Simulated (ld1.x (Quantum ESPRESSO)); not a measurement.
# Pseudopotential generation for iodine: PAW, PBE, part 2 of 2

Do these settings give a usable potential? It is generated, then checked for transferability, scattering, ghosts and hardness.

ld1.x (Quantum ESPRESSO) 7.5; PBE, scalar-relativistic. Step numbers count through all parts.

### Step 3. Transferability test

Contents of I.test.in:

```
 &input
   title='I', zed=53., rel=1, dft='PBE', iswitch=2,
   config='[Kr] 4d10 5s2 5p5'
 /
 &test
   file_pseudo='I.UPF', nconf=8,
   configts(1)='4s2 4p6 4d10 5s2 5p5',
   configts(2)='4s2 4p6 4d10 5s2 5p4',
   configts(3)='4s2 4p6 4d10 5s2 5p3',
   configts(4)='4s2 4p6 4d10 5s2 5p2',
   configts(5)='4s2 4p6 4d10 5s2 5p1',
   configts(6)='4s2 4p6 4d9 5s2 5p5',
   configts(7)='4s1 4p6 4d10 5s2 5p5',
   configts(8)='4s2 4p6 4d10 5s2 5p5.3'
 /
```

Started as:

```sh
$ ld1.x < I.test.in > I.test.out
```

I.test.out, the pseudopotential blocks, each with the warnings that came before it:

```text
     ---------------------- Testing the pseudopotential ----------------------

     I
     scalar relativistic calculation

     atomic number is 53.00   valence charge is 25.00
     dft =SLA  PW   PBX  PBC   lsd =0 sic =0 latt =0  beta=0.20 tr2=1.0E-14
     mesh =1247 r(mesh) =  99.95380 xmin = -7.00 dx = 0.01250

     n l     nl             e AE (Ry)        e PS (Ry)    De AE-PS (Ry)
     1 0     4S   1( 2.00)      -13.27346      -13.27295       -0.00051
     2 1     4P   1( 6.00)       -9.37618       -9.37555       -0.00063
     3 2     4D   1(10.00)       -3.69545       -3.69502       -0.00043
     2 0     5S   1( 2.00)       -1.27940       -1.27931       -0.00010
     3 1     5P   1( 5.00)       -0.52079       -0.52074       -0.00005

     eps = 2.7E-15  iter = 14

     Etot =  -14232.800439 Ry,   -7116.400219 Ha, -193647.115053 eV
     Etotps =  -902.970685 Ry,    -451.485342 Ha,  -12285.542037 eV

     Ekin =     762.252503 Ry,     381.126252 Ha,   10370.973642 eV
     Encl =   -1788.722998 Ry,    -894.361499 Ha,  -24336.816187 eV
     Ehrt =     485.529669 Ry,     242.764835 Ha,    6605.967680 eV
     Ecxc =    -362.029860 Ry,    -181.014930 Ha,   -4925.667172 eV
     (Ecc =     -32.387279 Ry,     -16.193640 Ha,    -440.651383 eV)

     ---------------------- End of pseudopotential test ----------------------

     ---------------------- Testing the pseudopotential ----------------------

     I
     [...]
     n l     nl             e AE (Ry)        e PS (Ry)    De AE-PS (Ry)
     1 0     4S   1( 2.00)      -13.97663      -13.97524       -0.00139
     2 1     4P   1( 6.00)      -10.07894      -10.07739       -0.00155
     3 2     4D   1(10.00)       -4.39627       -4.39505       -0.00122
     2 0     5S   1( 2.00)       -1.92933       -1.92898       -0.00035
     3 1     5P   1( 4.00)       -1.12812       -1.12789       -0.00023

     eps = 2.9E-15  iter = 15

     Etot =  -14231.982320 Ry,   -7115.991160 Ha, -193635.983973 eV
     Etotps =  -902.152477 Ry,    -451.076239 Ha,  -12274.409756 eV
     dEtot_ae =       0.818119 Ry
     dEtot_ps =       0.818208 Ry,   Delta E=      -0.000088 Ry

     [...]
     ---------------------- End of pseudopotential test ----------------------

     ---------------------- Testing the pseudopotential ----------------------

     I
     [...]
     n l     nl             e AE (Ry)        e PS (Ry)    De AE-PS (Ry)
     1 0     4S   1( 2.00)      -14.77297      -14.77058       -0.00239
     2 1     4P   1( 6.00)      -10.87440      -10.87174       -0.00266
     3 2     4D   1(10.00)       -5.18798       -5.18580       -0.00218
     2 0     5S   1( 2.00)       -2.64620       -2.64549       -0.00071
     3 1     5P   1( 3.00)       -1.79929       -1.79883       -0.00046

     eps = 4.4E-15  iter = 10

     Etot =  -14230.523651 Ry,   -7115.261826 Ha, -193616.137782 eV
     Etotps =  -900.693767 Ry,    -450.346884 Ha,  -12254.562993 eV
     dEtot_ae =       2.276787 Ry
     dEtot_ps =       2.276918 Ry,   Delta E=      -0.000130 Ry

     [...]
     ---------------------- End of pseudopotential test ----------------------

     ---------------------- Testing the pseudopotential ----------------------

     I
     [...]
     n l     nl             e AE (Ry)        e PS (Ry)    De AE-PS (Ry)
     1 0     4S   1( 2.00)      -15.64677      -15.64364       -0.00313
     2 1     4P   1( 6.00)      -11.74675      -11.74313       -0.00362
     3 2     4D   1(10.00)       -6.05451       -6.05152       -0.00299
     2 0     5S   1( 2.00)       -3.41498       -3.41392       -0.00106
     3 1     5P   1( 2.00)       -2.52054       -2.51991       -0.00063

     eps = 4.2E-15  iter = 14

     Etot =  -14228.368071 Ry,   -7114.184035 Ha, -193586.809613 eV
     Etotps =  -898.538169 Ry,    -449.269085 Ha,  -12225.234588 eV
     dEtot_ae =       4.432368 Ry
     dEtot_ps =       4.432516 Ry,   Delta E=      -0.000148 Ry

     [...]
     ---------------------- End of pseudopotential test ----------------------

     ---------------------- Testing the pseudopotential ----------------------

     I
     [...]
     n l     nl             e AE (Ry)        e PS (Ry)    De AE-PS (Ry)
     1 0     4S   1( 2.00)      -16.58820      -16.58523       -0.00297
     2 1     4P   1( 6.00)      -12.68609      -12.68222       -0.00386
     3 2     4D   1(10.00)       -6.98571       -6.98260       -0.00311
     2 0     5S   1( 2.00)       -4.22587       -4.22470       -0.00117
     3 1     5P   1( 1.00)       -3.28265       -3.28222       -0.00043

     eps = 6.0E-15  iter = 14

     Etot =  -14225.470376 Ry,   -7112.735188 Ha, -193547.384469 eV
     Etotps =  -895.640266 Ry,    -447.820133 Ha,  -12185.806612 eV
     dEtot_ae =       7.330063 Ry
     dEtot_ps =       7.330419 Ry,   Delta E=      -0.000356 Ry

     [...]
     ---------------------- End of pseudopotential test ----------------------

     Warning: n=2, l=1 expected 0 nodes, found 1
     ---------------------- Testing the pseudopotential ----------------------

     I
     [...]
     n l     nl             e AE (Ry)        e PS (Ry)    De AE-PS (Ry)
     1 0     4S   1( 2.00)      -14.56003      -14.54995       -0.01008  !
     2 1     4P   1( 6.00)      -10.63643      -10.62646       -0.00997  !
     3 2     4D   1( 9.00)       -4.89422       -4.88543       -0.00879  !
     2 0     5S   1( 2.00)       -2.08844       -2.08573       -0.00271
     3 1     5P   1( 5.00)       -1.23376       -1.23260       -0.00115

     eps = 4.4E-15  iter = 19

     Etot =  -14228.519390 Ry,   -7114.259695 Ha, -193588.868420 eV
     Etotps =  -898.692119 Ry,    -449.346059 Ha,  -12227.329183 eV
     dEtot_ae =       4.281049 Ry
     dEtot_ps =       4.278566 Ry,   Delta E=       0.002483 Ry

     [...]
     ---------------------- End of pseudopotential test ----------------------

     ---------------------- Testing the pseudopotential ----------------------

     I
     [...]
     n l     nl             e AE (Ry)        e PS (Ry)    De AE-PS (Ry)
     1 0     4S   1( 1.00)      -14.67925      -14.66695       -0.01230  !
     2 1     4P   1( 6.00)      -10.74489      -10.73316       -0.01174  !
     3 2     4D   1(10.00)       -4.98185       -4.97116       -0.01068  !
     2 0     5S   1( 2.00)       -2.09688       -2.09339       -0.00349
     3 1     5P   1( 5.00)       -1.23731       -1.23607       -0.00124

     eps = 3.2E-15  iter = 20

     Etot =  -14218.842605 Ry,   -7109.421302 Ha, -193457.209046 eV
     Etotps =  -889.011804 Ry,    -444.505902 Ha,  -12095.621791 eV
     dEtot_ae =      13.957834 Ry
     dEtot_ps =      13.958881 Ry,   Delta E=      -0.001046 Ry

     [...]
     ---------------------- End of pseudopotential test ----------------------

     ---------------------- Testing the pseudopotential ----------------------

     I
     [...]
     n l     nl             e AE (Ry)        e PS (Ry)    De AE-PS (Ry)
     1 0     4S   1( 2.00)      -13.08460      -13.08430       -0.00030
     2 1     4P   1( 6.00)       -9.18736       -9.18694       -0.00042
     3 2     4D   1(10.00)       -3.50690       -3.50666       -0.00024
     2 0     5S   1( 2.00)       -1.10122       -1.10117       -0.00005
     3 1     5P   1( 5.30)       -0.35438       -0.35436       -0.00002

     eps = 3.9E-15  iter = 11

     Etot =  -14232.931472 Ry,   -7116.465736 Ha, -193648.897846 eV
     Etotps =  -903.101739 Ry,    -451.550870 Ha,  -12287.325122 eV
     dEtot_ae =      -0.131033 Ry
     dEtot_ps =      -0.131054 Ry,   Delta E=       0.000021 Ry

     [...]
     ---------------------- End of pseudopotential test ----------------------
```

The tests as a table, with energies relative to 4s2 4p6 4d10 5s2 5p5. A star marks tests that logged a warning.

```tsv
valence configuration	charge	ΔE all-electron (eV)	error AE − PS (meV)
4s2 4p6 4d10 5s2 5p4	+1	11.131	-1.2
4s2 4p6 4d10 5s2 5p3	+2	30.977	-1.8
4s2 4p6 4d10 5s2 5p2	+3	60.305	-2.0
4s2 4p6 4d10 5s2 5p1	+4	99.731	-4.8
4s2 4p6 4d9 5s2 5p5 *	+1	58.247	+34
4s1 4p6 4d10 5s2 5p5	+1	189.906	-14
4s2 4p6 4d10 5s2 5p5.3	-0.3	-1.783	+0.3
```

### Step 4. Does it scatter like the atom?

Taken from the files of the generation run. The phase is arctan(r·u′/u) with u = r·R, unwrapped, with energies in Ry. A pole is an energy at which the radial function vanishes at the test radius. The pseudo phase is shifted by a multiple of π to meet the all-electron one at the reference energy. Levels narrower than the energy grid can be missing from the poles. The last column is the largest difference on the grid between −1 and +1 Ry.

| channel | radius (bohr) | reference (Ry) | poles AE | poles PS | window around the reference with phases within 0.05 rad (Ry) | largest difference near zero (rad) |
| --- | --- | --- | --- | --- | --- | --- |
| s | 1.75 | -1.28 | -13.21, 4.62 | -13.21, 1.97, 4.66 | below 1.9 | 0.002 |
| p | 1.75 | -0.52 | -9.24 | -9.24 | the whole range | 0.014 |
| d | 1.75 | -3.70 | -3.25 | -3.25 | the whole range | 0.001 |

Phases (rad) along the scan:

```
E (Ry)    p AE    p PS    d AE    d PS
-15.00   1.406   1.406   1.417   1.417
-14.04   1.398   1.397   1.412   1.412
-13.08   1.389   1.388   1.405   1.405
-12.12   1.375   1.374   1.398   1.398
-11.16   1.355   1.354   1.389   1.389
-10.20   1.299   1.298   1.379   1.379
 -9.24  -1.569  -1.569   1.366   1.366
 -8.28  -1.744  -1.745   1.350   1.350
 -7.32  -1.780  -1.782   1.328   1.328
 -6.36  -1.809  -1.810   1.294   1.294
 -5.40  -1.840  -1.842   1.226   1.226
 -4.44  -1.880  -1.882   0.935   0.935
 -3.48  -1.934  -1.937  -1.466  -1.465
 -2.52  -2.019  -2.021  -1.712  -1.712
 -1.56  -2.168  -2.169  -1.796  -1.796
 -0.60  -2.484  -2.484  -1.865  -1.865
  0.36  -3.197  -3.203  -1.949  -1.950
  1.32  -3.964  -3.984  -2.080  -2.082
  2.28  -4.319  -4.343  -2.334  -2.340
  3.24  -4.483  -4.513  -2.920  -2.940
  4.20  -4.575  -4.614  -3.769  -3.791
```

### Step 5. Plane-wave convergence, by spherical Bessel functions

A separate test, outside the generator: the pseudo-atom's Hamiltonian at the reference potential is diagonalised in spherical Bessel functions j_l(qr) that vanish at 20 bohr, with q² up to the cutoff.

All-electron valence levels (Ry): 4s -13.2735, 5s -1.2794, 4p -9.3762, 5p -0.5208, 4d -3.6955. The lowest levels of each channel (Ry) by cutoff; the last column sums, over occupied levels, occupation times the distance from the level at 400 Ry. A positive value at high cutoff is not a bound level.

```
cutoff (Ry)      s #1     s #2     p #1     p #2     d #1    f #1  Σ f·Δε (mRy)
          8  -10.2593  -0.6908  -1.8176  -0.0676  -0.1294  0.1154       90486.1
         15  -12.2314  -1.0292  -8.1498  -0.4951  -0.6469  0.1154       40558.4
         25  -13.0766  -1.2213  -9.3472  -0.5204  -1.5577  0.1154       22065.2
         40  -13.2643  -1.2733  -9.3749  -0.5207  -2.8354  0.1154        8640.6
         55  -13.2731  -1.2780  -9.3760  -0.5208  -3.4506  0.1154        2455.0
         70  -13.2732  -1.2790  -9.3761  -0.5208  -3.6443  0.1154         515.0
        100  -13.2735  -1.2795  -9.3762  -0.5209  -3.6939  0.1154          17.3
        140  -13.2736  -1.2795  -9.3762  -0.5209  -3.6948  0.1154           7.6
        200  -13.2736  -1.2795  -9.3762  -0.5209  -3.6954  0.1154           1.5
        230  -13.2736  -1.2795  -9.3762  -0.5209  -3.6955  0.1154           0.9
        300  -13.2736  -1.2795  -9.3762  -0.5209  -3.6955  0.1154           0.2
        400  -13.2736  -1.2795  -9.3762  -0.5209  -3.6955  0.1154           0.0
```

The sum stays within 10 mRy from 140 Ry and within 1 mRy from 230 Ry. The sum leaves out empty levels, which can need more. Ghost test: no level below the all-electron spectrum of its channel (s, p, d, f tested).

### Step 6. Summary of results

This closing draws on all 2 parts.

```
                                                quantity                                                          value
               cutoffs for 10 and 1 mRy, occupied levels                                              140 Ry and 230 Ry
                                            bound ghosts                                                     none found
                            largest test error (AE − PS)  +34 meV, for 4s2 4p6 4d9 5s2 5p5 (this test logged a warning)
largest phase difference near zero energy, channels read                                                      0.014 rad
         lowest eigenvalue of the overlap (Bessel basis)                                                      0.099 (s)
               density cutoff estimated by the generator                                                         461 Ry
```

In words: The worst unpolarised test, 4s2 4p6 4d9 5s2 5p5, is off by 34 meV on 58.2 eV; by total energies transferability rates as fair. That test lies far up in energy; among those under 40 eV, nearer to bonding, the largest error is 1.8 meV. It counts as very hard, with 140 Ry needed at the looser tolerance. The slowest occupied level is 4d: taken alone it needs 140 Ry to come within 1 mRy, against 70 Ry for 5s. The Bessel-basis test finds no level below the valence levels. Near zero energy the phases of the channels with partial waves agree within 0.014 rad. The pseudo curves have a pole with no partner nearby in the atom's: s at 1.97 Ry. At positive energy that is a spurious or a displaced resonance.

Timing: the calculation behind this took 2.2 s on one thread of Arm Neoverse V1. The machine was shared with other jobs.
